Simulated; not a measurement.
# Rb3SrCl: from a guess to a relaxed structure, part 3 of 3

Aim: relax a trial structure of Rb3SrCl and see where it ends.

DFT PBE, scalar-relativistic, plane waves, PAW. Earlier steps stand in the parts before.

### 4 Full relaxation

The end of the coarse run is made exact in the group found at a tolerance of 0.06 Å and reduced to its primitive cell.

input.yaml reads:

```yaml
crystal:
  lattice:
    - [6.7107281378, 0.0, 0.0]
    - [0.0, 6.7107281378, 0.0]
    - [0.0, 0.0, 6.7107281378]
  atoms:
    - { symbol: Rb, position: [0.0, 0.5, 0.5] }
    - { symbol: Rb, position: [0.5, 0.0, 0.5] }
    - { symbol: Rb, position: [0.5, 0.5, 0.0] }
    - { symbol: Sr, position: [0.0, 0.0, 0.0] }
    - { symbol: Cl, position: [0.5, 0.5, 0.5] }
basis:
  ecutwfc: 420
kpoints:
  mp_grid: { grid: [6, 6, 6] }
hamiltonian:
  xc: pbe
scf:
  occupations: { method: gaussian, width: 0.1 }
output:
  forces: true
  stress: true
  eigenvalues: true
  write_density: true
  write_potential: true
  elf: true
  volumetric_format: npy
relax:
  adjacent_minimum: "off"
  f_tol: 0.01
  max_steps: 80
  cell: { stress_tol: 0.05 }
```

Started as:

```bash
dft run input.yaml --threads 1 --pin off --max-ram 2048MiB --backend cpu --events-out ev --progress --plain --runs-dir out
```

Log:

```text
Warning: RAYON_NUM_THREADS=1 ignored (pool sized by the plan → 1); use --threads N
Engine: dft, x86_64-unknown-linux-gnu
Pseudopotentials: kind: paw
Pseudopotential: Rb, paw, valence charge 9, recommended cutoff 420 eV (normal), Rb.paw
Pseudopotential: Sr, paw, valence charge 10, recommended cutoff 420 eV (normal), Sr.paw
Pseudopotential: Cl, paw, valence charge 7, recommended cutoff 420 eV (normal), Cl.paw
Functional definition: PBE
  parameter kappa = 0.804
  parameter beta = 0.06672455060314922
  exchange = pbe_x(kappa = kappa, mu = beta*pi^2/3)
  correlation = pbe_c(beta = beta)
Crystal: 5 atoms, lattice volume = 302.210 Å³
Basis set: ecut = 420 eV, 5887 PW (Γ), exchange–correlation on 90×90×90 points (8 copies of the dense FFT grid, shifted against one another)
Bands: 27, of which v1, the nominal top of the filled ones, is band 22 counted from 1 (21 counted from 0)
Symmetry: 48 space group operations
Space group: Pm-3m (ITA 221), of the structure as read, at distance tolerance 6.7e-5 Å
k-points: 20 of 216
Non-local potential: Rb, projectors of the file, l = 0: 3, l = 1: 2, l = 2: 2
Non-local potential: Sr, projectors of the file, l = 0: 3, l = 1: 2, l = 2: 2
Non-local potential: Cl, projectors of the file, l = 0: 2, l = 1: 2, l = 2: 2
PAW form: soft (Blöchl's): semilocal exchange-correlation on the pseudo side does not see the compensation charge
PAW one-centre angular grid: Rb, 110 points (default); XC on 64 Gauss nodes
PAW one-centre angular grid: Sr, 110 points (default); XC on 64 Gauss nodes
PAW one-centre angular grid: Cl, 110 points (default); XC on 64 Gauss nodes
Initial density: superposition of atomic densities (neutral atoms: chi_scale 0, normalization atom), corrected by the library's trained network
Initial wavefunctions: pseudopotential atomic-orbital guess
Functional: x = pbe(κ = 0.804, μ = 0.2195149727645171), c = pbe(β = 0.06672455060314922)
SCF iter   1: F=—  HF=-14428.792969 eV  |F-HF|=—  |Δ(HF+E_count)|=         —  Δρ=1.04e-3  dr2=7.47e-3  ethr=1.77e-3  ⟨swp⟩=10.2  Hψ=2903  notcnv=0
preconditioner: auto → Kerker (q_TF=auto, 1.979 Å⁻¹)  [metal: Δε(μ)=0.040 eV  Ē_g=3.789 eV  σ=0.100 eV  W_gap=0.22  n_scr=32 (ndim 8)  ℏωp=6.8 eV  f_vac=0.000  D(μ)=4.82/eV (n_scr^D=26)]
SCF iter   2: F=—  HF=-14428.794863 eV  |F-HF|=—  |Δ(HF+E_count)|=   1.89e-3  Δρ=6.28e-4  dr2=3.58e-3  ethr=1.70e-5  ⟨swp⟩=2.9  Hψ=1133  notcnv=0
SCF iter   3: F=—  HF=-14428.795972 eV  |F-HF|=—  |Δ(HF+E_count)|=   1.11e-3  Δρ=2.54e-4  dr2=1.06e-3  ethr=8.14e-6  ⟨swp⟩=2.0  Hψ=591  notcnv=0
SCF iter   4: F=—  HF=-14428.795677 eV  |F-HF|=—  |Δ(HF+E_count)|=   2.95e-4  Δρ=1.21e-4  dr2=1.42e-4  ethr=2.42e-6  ⟨swp⟩=2.0  Hψ=627  notcnv=0  defer=1
SCF iter   5: F=—  HF=-14428.795716 eV  |F-HF|=—  |Δ(HF+E_count)|=   3.93e-5  Δρ=4.34e-5  dr2=2.10e-5  ethr=3.22e-7  ⟨swp⟩=2.0  Hψ=643  notcnv=0  defer=1
SCF iter   6: F=—  HF=-14428.795618 eV  |F-HF|=—  |Δ(HF+E_count)|=   9.79e-5  Δρ=1.61e-5  dr2=3.21e-6  ethr=4.77e-8  ⟨swp⟩=2.0  Hψ=850  notcnv=0  defer=1
SCF iter   7: F=—  HF=-14428.795618 eV  |F-HF|=—  |Δ(HF+E_count)|=   3.10e-7  Δρ=5.75e-6  dr2=1.21e-7  ethr=7.30e-9  ⟨swp⟩=2.8  Hψ=820  notcnv=0  defer=1
SCF iter   8: F=-14428.795618 eV  HF=-14428.795618 eV  |F-HF|=1.24e-8  |Δ(HF+E_count)|=   5.59e-8  Δρ=1.71e-6  dr2=1.26e-8  ethr=2.27e-10  ⟨swp⟩=13.1  Hψ=4434  notcnv=0
SCF 1 converged in 8 iterations: F = -14428.795618 eV  dr2 = 1.26e-8
relax step   1: F+E_penalty+E_count = -14428.79561784 eV  Δ(F+E_penalty+E_count) = +0.000e0 eV  max|allowed force component| = 1.496e-28 eV/Å  Δτ_max = 0.0000 Å  P = +0.179 GPa  Ω = 302.210 Å³  (8 SCF iters, dr2 threshold 1.00e-7 eV, accepted)
Crystal: 5 atoms, lattice volume = 303.864 Å³
Basis set: ecut = 420 eV, 6031 PW (Γ), exchange–correlation on 90×90×90 points (8 copies of the dense FFT grid, shifted against one another)
Initial density: handed on by an earlier stage of this run
Initial wavefunctions: those handed on with the density
iter 1 solved again at ethr=4.24e-7 eV; its pass at ethr=3.10e-3 eV (dr2=1.86e-4 eV) is discarded
SCF iter   1: F=—  HF=-14428.797412 eV  |F-HF|=—  |Δ(HF+E_count)|=         —  Δρ=1.13e-4  dr2=1.44e-4  ethr=4.24e-7  ⟨swp⟩=2.0  Hψ=2885  notcnv=0
preconditioner: auto → Kerker (q_TF=auto, 1.977 Å⁻¹)  [metal: Δε(μ)=0.044 eV  Ē_g=3.862 eV  σ=0.100 eV  W_gap=0.24  n_scr=32 (ndim 8)  ℏωp=6.7 eV  f_vac=0.000  D(μ)=4.77/eV (n_scr^D=26)]
SCF iter   2: F=—  HF=-14428.797365 eV  |F-HF|=—  |Δ(HF+E_count)|=   4.72e-5  Δρ=6.19e-5  dr2=6.43e-5  ethr=3.27e-7  ⟨swp⟩=2.0  Hψ=600  notcnv=0
SCF iter   3: F=—  HF=-14428.797269 eV  |F-HF|=—  |Δ(HF+E_count)|=   9.52e-5  Δρ=2.89e-5  dr2=1.67e-5  ethr=1.46e-7  ⟨swp⟩=2.0  Hψ=633  notcnv=0
SCF iter   4: F=—  HF=-14428.797263 eV  |F-HF|=—  |Δ(HF+E_count)|=   6.15e-6  Δρ=1.28e-5  dr2=1.83e-6  ethr=3.79e-8  ⟨swp⟩=2.0  Hψ=641  notcnv=0
SCF iter   5: F=—  HF=-14428.797263 eV  |F-HF|=—  |Δ(HF+E_count)|=   2.07e-7  Δρ=4.49e-6  dr2=2.22e-7  ethr=4.17e-9  ⟨swp⟩=2.0  Hψ=648  notcnv=0
SCF iter   6: F=-14428.797263 eV  HF=-14428.797263 eV  |F-HF|=4.80e-10  |Δ(HF+E_count)|=   8.21e-9  Δρ=1.56e-6  dr2=1.62e-8  ethr=1.82e-10  ⟨swp⟩=11.9  Hψ=4120  notcnv=0
SCF 2 converged in 6 iterations: F = -14428.797263 eV  dr2 = 1.62e-8
relax step   2: F+E_penalty+E_count = -14428.79726308 eV  Δ(F+E_penalty+E_count) = -1.645e-3 eV  max|allowed force component| = 8.060e-30 eV/Å  Δτ_max = 0.0000 Å  P = +0.141 GPa  Ω = 303.864 Å³  energy of the carried Pulay correction = -4.785e-6 eV  (6 SCF iters, dr2 threshold 8.01e-8 eV, accepted)
Crystal: 5 atoms, lattice volume = 310.148 Å³
iter 1 solved again at ethr=4.52e-6 eV; its pass at ethr=3.10e-3 eV (dr2=1.99e-3 eV) is discarded
SCF iter   1: F=—  HF=-14428.800957 eV  |F-HF|=—  |Δ(HF+E_count)|=         —  Δρ=4.21e-4  dr2=2.05e-3  ethr=4.52e-6  ⟨swp⟩=2.0  Hψ=2895  notcnv=0
preconditioner: auto → Kerker (q_TF=auto, 1.970 Å⁻¹)  [metal: Δε(μ)=0.057 eV  Ē_g=3.864 eV  σ=0.100 eV  W_gap=0.31  n_scr=32 (ndim 8)  ℏωp=6.7 eV  f_vac=0.000  D(μ)=4.66/eV (n_scr^D=26)]
SCF iter   2: F=—  HF=-14428.800540 eV  |F-HF|=—  |Δ(HF+E_count)|=   4.18e-4  Δρ=2.29e-4  dr2=9.13e-4  ethr=4.52e-6  ⟨swp⟩=2.0  Hψ=600  notcnv=0
SCF iter   3: F=—  HF=-14428.800243 eV  |F-HF|=—  |Δ(HF+E_count)|=   2.97e-4  Δρ=1.05e-4  dr2=2.45e-4  ethr=2.07e-6  ⟨swp⟩=2.0  Hψ=632  notcnv=0
SCF iter   4: F=—  HF=-14428.800144 eV  |F-HF|=—  |Δ(HF+E_count)|=   9.87e-5  Δρ=4.88e-5  dr2=2.62e-5  ethr=5.57e-7  ⟨swp⟩=2.0  Hψ=643  notcnv=0
SCF iter   5: F=—  HF=-14428.800066 eV  |F-HF|=—  |Δ(HF+E_count)|=   7.79e-5  Δρ=1.56e-5  dr2=2.59e-6  ethr=5.96e-8  ⟨swp⟩=2.1  Hψ=835  notcnv=0
SCF iter   6: F=—  HF=-14428.800066 eV  |F-HF|=—  |Δ(HF+E_count)|=   7.45e-8  Δρ=5.87e-6  dr2=2.30e-7  ethr=5.88e-9  ⟨swp⟩=2.9  Hψ=873  notcnv=0
SCF iter   7: F=-14428.800066 eV  HF=-14428.800066 eV  |F-HF|=5.75e-9  |Δ(HF+E_count)|=   4.95e-8  Δρ=1.07e-6  dr2=7.02e-9  ethr=1.13e-10  ⟨swp⟩=12.3  Hψ=4204  notcnv=0
SCF 3 converged in 7 iterations: F = -14428.800066 eV  dr2 = 7.02e-9
relax step   3: F+E_penalty+E_count = -14428.80006627 eV  Δ(F+E_penalty+E_count) = -2.803e-3 eV  max|allowed force component| = 4.170e-30 eV/Å  Δτ_max = 0.0000 Å  P = +0.005 GPa  Ω = 310.148 Å³  energy of the carried Pulay correction = -2.273e-5 eV  (7 SCF iters, dr2 threshold 4.96e-8 eV, accepted)
Basis set: ecut = 420 eV, 6031 PW (Γ), exchange–correlation on 96×96×96 points (8 copies of the dense FFT grid, shifted against one another)
Initial wavefunctions: pseudopotential atomic-orbital guess (no wavefunctions were taken with the density)
iter 1 solved again at ethr=1.33e-7 eV; its pass at ethr=3.10e-3 eV (dr2=5.85e-5 eV) is discarded
SCF iter   1: F=—  HF=-14428.800089 eV  |F-HF|=—  |Δ(HF+E_count)|=         —  Δρ=6.83e-6  dr2=2.49e-8  ethr=1.33e-7  ⟨swp⟩=5.7  Hψ=5200  notcnv=0
eigensolver tolerance schedule: the retry pair's looser diagonalisation over-reported the residual by 2347.83 of it (diagonalisation noise at 0.11 of the residual, at the tolerance the schedule requests for it); recorded, not acted on — ethr = c·dr2/N_el stays at c = 1.0e-1
preconditioner: auto → Kerker (q_TF=auto, 1.970 Å⁻¹)  [metal: Δε(μ)=0.055 eV  Ē_g=3.815 eV  σ=0.100 eV  W_gap=0.30  n_scr=32 (ndim 8)  ℏωp=6.7 eV  f_vac=0.000  D(μ)=4.70/eV (n_scr^D=26)]
SCF iter   2: F=—  HF=-14428.800091 eV  |F-HF|=—  |Δ(HF+E_count)|=   1.74e-6  Δρ=3.66e-6  dr2=9.84e-9  ethr=5.66e-11  ⟨swp⟩=3.2  Hψ=1332  notcnv=0
SCF iter   3: F=—  HF=-14428.800091 eV  |F-HF|=—  |Δ(HF+E_count)|=   5.22e-7  Δρ=1.72e-6  dr2=3.04e-9  ethr=2.24e-11  ⟨swp⟩=2.0  Hψ=834  notcnv=0
SCF iter   4: F=—  HF=-14428.800091 eV  |F-HF|=—  |Δ(HF+E_count)|=   1.27e-7  Δρ=2.22e-7  dr2=2.73e-10  ethr=6.92e-12  ⟨swp⟩=2.0  Hψ=843  notcnv=0
SCF iter   5: F=-14428.800091 eV  HF=-14428.800091 eV  |F-HF|=2.73e-11  |Δ(HF+E_count)|=   1.03e-9  Δρ=6.39e-8  dr2=2.64e-11  ethr=1.00e-12  ⟨swp⟩=5.8  Hψ=3019  notcnv=0
SCF 4 converged in 5 iterations: F = -14428.800091 eV  dr2 = 2.64e-11
relax step   4: F+E_penalty+E_count = -14428.80009135 eV  Δ(F+E_penalty+E_count) = -2.508e-5 eV  max|allowed force component| = 6.074e-30 eV/Å  Δτ_max = 0.0000 Å  P = +0.005 GPa  Ω = 310.148 Å³  stress off target by 5.43e-3 GPa  SCF on the basis re-selected at this cell (its energy is not comparable with the rows above)  (5 SCF iters)
basis re-selected at this cell: Δ(F+E_penalty+E_count) = -2.508e-5 eV, ΔP = +0.000 GPa vs the last step (what re-selecting the basis moved, of the pressure what is left beyond the Pulay correction that the steps carried, after the strain that the cell walked since its last selection, with what the two solves' SCF thresholds leave and, on support functions, any second-order correction that the steps lacked; it is no measure of the basis error at this ecutwfc). The dense FFT grid was sized anew with the basis: this SCF ran on 48×48×48 points, the steps before it on 45×45×45, so part of this shift can come from that change (see relax.cell in the input reference). This SCF's stress stands 5.43e-3 GPa from its target on what of the cell is left free (relax.cell.stress_tol is 5.00e-2 GPa) and its largest allowed force component is 6.07e-30 eV/Å (relax.f_tol is 1.00e-2 eV/Å): within both
SCF converged after 5 iterations
Free energy (F): -14428.800091 eV
Harris-Foulkes:  -14428.800091 eV  (|F-HF|=2.73e-11)
Internal energy: -14428.776609 eV  (E = F + TS)
E sigma→0 (E₀):  -14428.788350 eV
Entropy (-TS):   -0.023482 eV (-4.696 meV/atom)
Fermi energy:    3.260325 eV
--- Per-component energies (eV) ---
  E_band       = -510.340602
  E_kinetic    = 975.064388
  E_local      = -3207.129344  (includes V_loc(G=0)·N_el)
  E_nonlocal   = 752.172721
  E_hartree    = 903.139388
  E_xc         = -667.267268
  E_vxc        = -688.156331  (∫ρ·V_xc dr)
  E_paw        = -11208.046095  (= ΣΔE_a)
  E_vpaw       = -148.570899  (= ΣTr[D̂ρ^β])
  E_aug_tail   = 0.000086  (compensation charges beyond the density's cutoff)
  E_ewald      = -1976.710485
  E_smearing   = -0.023482  (= −TS)
  E_closure    = 0.000000  (closes the sum)
  Σ components = -14428.800091   (vs F -14428.800091, Δ=0.00e0)
--- Forces (eV/Å), atoms counted from 1 ---
  atom   1  Rb    -0.00000000     0.00000000    -0.00000000
  atom   2  Rb     0.00000000    -0.00000000    -0.00000000
  atom   3  Rb    -0.00000000    -0.00000000     0.00000000
  atom   4  Sr    -0.00000000    -0.00000000     0.00000000
  atom   5  Cl    -0.00000000    -0.00000000    -0.00000000
  max |Σ_I F_I| component: 3.81e-30 eV/Å
--- Stress (GPa, compression-positive) ---
        0.005427       0.000000       0.000000
        0.000000       0.005427       0.000000
        0.000000       0.000000       0.005427
  P = ⅓ Tr σ = 0.0054 GPa (0.054 kbar)
--- Band table (eV; the first three rows and the last of 20) ---
  k-point 0: bands = ["-34.5966", "-25.2213", "-25.2124", "-25.2124", "-16.5323", "-16.5323", "-16.5323", "-12.7282", "-9.3889", "-9.3889", "-9.3889", "-9.3277", "-9.3277", "-9.3277", "-9.2617", "-9.2617", "-9.2617", "-0.9850", "-0.9850", "-0.9850", "0.9251", "3.4102", "3.4102", "4.3404", "4.3404", "4.3404", "4.8043"]
  k-point 1: bands = ["-34.5966", "-25.2208", "-25.2129", "-25.2124", "-16.5323", "-16.5323", "-16.5323", "-12.7346", "-9.3844", "-9.3844", "-9.3771", "-9.3291", "-9.3291", "-9.3283", "-9.2649", "-9.2649", "-9.2550", "-1.0614", "-0.9888", "-0.9888", "1.0436", "3.2827", "3.4916", "4.3572", "4.3572", "4.3840", "4.5487"]
  k-point 2: bands = ["-34.5966", "-25.2194", "-25.2142", "-25.2124", "-16.5324", "-16.5323", "-16.5323", "-12.7473", "-9.3736", "-9.3736", "-9.3581", "-9.3334", "-9.3334", "-9.3293", "-9.2715", "-9.2715", "-9.2368", "-1.2059", "-0.9963", "-0.9963", "1.3556", "2.8126", "3.6824", "4.4095", "4.4095", "4.4860", "4.5641"]
  k-point 19: bands = ["-34.5966", "-25.2152", "-25.2152", "-25.2152", "-16.5325", "-16.5325", "-16.5325", "-12.8035", "-9.3866", "-9.3866", "-9.3866", "-9.2910", "-9.2910", "-9.2910", "-9.2332", "-9.2332", "-9.2086", "-1.3012", "-1.3012", "-1.3012", "2.2957", "3.6230", "3.6230", "3.6230", "3.6712", "3.6712", "3.6712"]
--- Relaxed structure (3 steps of the walk, 3 accepted, 1 SCFs on fresh bases) ---
  F+E_penalty+E_count = -14428.80009135 eV   max|allowed force component| = 6.074e-30 eV/Å   (the final SCF, on the basis selected at the relaxed cell)
  cell:  # Å, volume = 310.1477 Å³
    - [6.768974496760872, 2.8888949165808534e-34, 3.0493890786131237e-34]
    - [8.024708101613482e-34, 6.768974496760872, 0.0]
    - [1.6049416203226964e-34, 0.0, 6.768974496760872]
  atoms:
    - { symbol: Rb, position: [7.174817408160233e-37, 0.5, 0.5] }
    - { symbol: Rb, position: [0.5, -1.2526035273170863e-35, 0.5] }
    - { symbol: Rb, position: [0.5, 0.5, 1.9730747690419837e-36] }
    - { symbol: Sr, position: [-1.3515562165075368e-34, 4.935676428731587e-35, 1.973074768345938e-36] }
    - { symbol: Cl, position: [0.5, 0.5, 0.5] }
```

It took 21 s on 1 thread of Intel Xeon 6975P-C (Granite Rapids), shared host; peak memory 0.58 GiB.

Step by step:

| step | energy from step 1 (eV/cell) | largest force component (eV/Å) | pressure (GPa) | volume (Å³) |
| --- | --- | --- | --- | --- |
| 1 | 0.0000 | 0.0000 | 0.18 | 302.21 |
| 2 | -0.0016 | 0.0000 | 0.14 | 303.86 |
| 3 | -0.0044 | 0.0000 | 0.01 | 310.15 |
| 4 | -0.0045 | 0.0000 | 0.01 | 310.15 |

Step 1 is the start. Step 4 repeats the geometry before it on a plane-wave basis chosen anew for that cell, so its energy need not be comparable with the rows above.

|  | before | after | change |
| --- | --- | --- | --- |
| a (Å) | 6.711 | 6.769 | +0.9 % |
| b (Å) | 6.711 | 6.769 | +0.9 % |
| c (Å) | 6.711 | 6.769 | +0.9 % |
| volume (Å³/atom) | 60.44 | 62.03 | +2.6 % |
| shortest distance (Å) | 3.355 | 3.384 | +0.9 % |
| space group (0.01 Å) | Pm-3m | Pm-3m | same |

The run keeps the 48 symmetry operations of the start, so it could not have lowered the symmetry.

Density in a lattice plane of the grid's cell (edges 6.77 and 6.77 Å, at 0.500 of the third edge), which holds Rb and Cl.

Values in e/Å³, 12 rows by 12 columns:
```
 0.02  0.02  0.02  0.03  0.20  1.25  2.00  1.25  0.20  0.03  0.02  0.02
 0.02  0.02  0.01  0.01  0.05  0.20  0.37  0.20  0.05  0.01  0.01  0.02
 0.04  0.03  0.01  0.01  0.02  0.05  0.07  0.05  0.02  0.01  0.01  0.03
 0.37  0.20  0.05  0.02  0.07  0.22  0.37  0.22  0.07  0.02  0.05  0.20
 1.99  1.25  0.20  0.05  0.22  1.08  1.69  1.08  0.22  0.05  0.20  1.25
 0.87  2.00  0.37  0.07  0.37  1.69 -0.27  1.69  0.37  0.07  0.37  2.00
 1.99  1.25  0.20  0.05  0.22  1.08  1.69  1.08  0.22  0.05  0.20  1.25
 0.37  0.20  0.05  0.02  0.07  0.22  0.37  0.22  0.07  0.02  0.05  0.20
 0.04  0.03  0.01  0.01  0.02  0.05  0.07  0.05  0.02  0.01  0.01  0.03
 0.02  0.02  0.01  0.01  0.05  0.20  0.37  0.20  0.05  0.01  0.01  0.02
 0.02  0.02  0.02  0.03  0.20  1.25  2.00  1.25  0.20  0.03  0.02  0.02
 0.02  0.02  0.02  0.04  0.37  1.99  0.87  1.99  0.37  0.04  0.02  0.02
```
Columns run along the first of these edges and rows up along the second, over one cell in 12 and 12 even steps from the bottom left corner. Atoms in the plane (fractional): Rb at (0.00, 0.50), Rb at (0.50, 0.00), Cl at (0.50, 0.50).

ELF in the same plane.

Ten even steps from '0' (0.00) to '9' (0.87):
```
666420027997479972002466
555420015899999851002455
333210001579997510001233
000000000012221000000000
000000000000000000000000
442100002345554320000124
998510025789998752001589
999840037999999973004899
479961048998689984016997
029971049995259994017992
479961048998689984016997
999840037999999973004899
998510025789998752001589
442100002345554320000124
000000000000000000000000
000000000012221000000000
333210001579997510001233
555420015899999851002455
666420027997479972002466
766420038982028983002466
```
Columns run along the first of these edges and rows up along the second, over one cell in 24 and 20 even steps from the bottom left corner. Atoms in the plane (fractional): Rb at (0.00, 0.50), Rb at (0.50, 0.00), Cl at (0.50, 0.50).

Both are smooth fields of the valence electrons: close to the nuclei they are not physical.

The highest ELF values outside the cores: 0.88 in the shell around Cl, 0.8 Å from Cl; 0.67 between the atoms, 2.6 Å from Sr.

### 5 Changed: mp_grid.shift [0.5, 0.5, 0.5], occupations.method fermi_dirac, occupations.width 0.005

input.yaml reads:

```yaml
crystal:
  lattice:
    - [6.7689744968, 0.0, 0.0]
    - [0.0, 6.7689744968, 0.0]
    - [0.0, 0.0, 6.7689744968]
  atoms:
    - { symbol: Rb, position: [0.0, 0.5, 0.5] }
    - { symbol: Rb, position: [0.5, 0.0, 0.5] }
    - { symbol: Rb, position: [0.5, 0.5, 0.0] }
    - { symbol: Sr, position: [0.0, 0.0, 0.0] }
    - { symbol: Cl, position: [0.5, 0.5, 0.5] }
basis:
  ecutwfc: 420
kpoints:
  mp_grid: { grid: [6, 6, 6], shift: [0.5, 0.5, 0.5] }
hamiltonian:
  xc: pbe
scf:
  occupations: { method: fermi_dirac, width: 0.005 }
output:
  forces: true
  eigenvalues: true
  stress: true
```

Started as:

```bash
dft run input.yaml --threads 1 --pin off --max-ram 2048MiB --backend cpu --events-out ev --progress --plain --runs-dir out
```

Log, cut to the lines that bear on the results:

```text
Warning: RAYON_NUM_THREADS=1 ignored (pool sized by the plan → 1); use --threads N
[...]
[... 5 set-up lines as earlier in the session ...]
[...]
Crystal: 5 atoms, lattice volume = 310.148 Å³
[...]
  atom   2  Rb    -0.00000000     0.00000000     0.00000000
  atom   3  Rb     0.00000000    -0.00000000     0.00000000
  atom   4  Sr    -0.00000000     0.00000000    -0.00000000
  atom   5  Cl     0.00000000    -0.00000000     0.00000000
[...]
--- Stress (GPa, compression-positive) ---
       -0.012326      -0.000000       0.000000
       -0.000000      -0.012326       0.000000
        0.000000       0.000000      -0.012326
  P = ⅓ Tr σ = -0.0123 GPa (-0.123 kbar)
--- Band table (eV; the first three rows and the last of 10) ---
[... band rows left out ...]
[...]
```

Run time: 2.7 s. Hardware: 1 thread of Intel Xeon 6975P-C (Granite Rapids), shared host; peak memory 0.52 GiB.

```tsv
run	ending	energy change	pressure (GPa)	gap (eV)	force (eV/Å)	cycles	time
step 4	converged	0	0.0	0.00	0.00	-	21 s
variant	converged	+0.5 meV/atom (σ→0)	0.0	0.00	0.00	8	2.7 s
```

Changing the k-point mesh and smearing moves the energy by +0.5 meV/atom (σ→0 values). More than one kind of setting changed, and this run alone doesn't tell their shares apart.

### 6 What came out

The summary covers parts 1 to 3. Changes of volume or cell count from the first structure of part 1.

```
                                                              quantity                                                                      value
                                symmetry at the end (tolerance 0.05 Å)                                                space group Pm-3m (No. 221)
                                                     conventional cell  a = 6.769 Å, b = 6.769 Å, c = 6.769 Å, α = 90.00°, β = 90.00°, γ = 90.00°
                                                                volume                                                              62.03 Å³/atom
energy over the elements (uncorrected; H, N, O, F and Cl as molecules)                                                              -0.61 eV/atom
                                                       gap on the mesh                                                               none (metal)
```

The space group Pm-3m (No. 221) is kept, and the volume per atom grows by 85.3 % from the first guess. It lies below the elements, which doesn't yet make it stable: competing phases were not computed in this session. No finished test with a distortion of lower symmetry is shown, so the end may be a saddle point. The final runs have no spin polarisation, so no magnetic state was tried and one may lie lower.
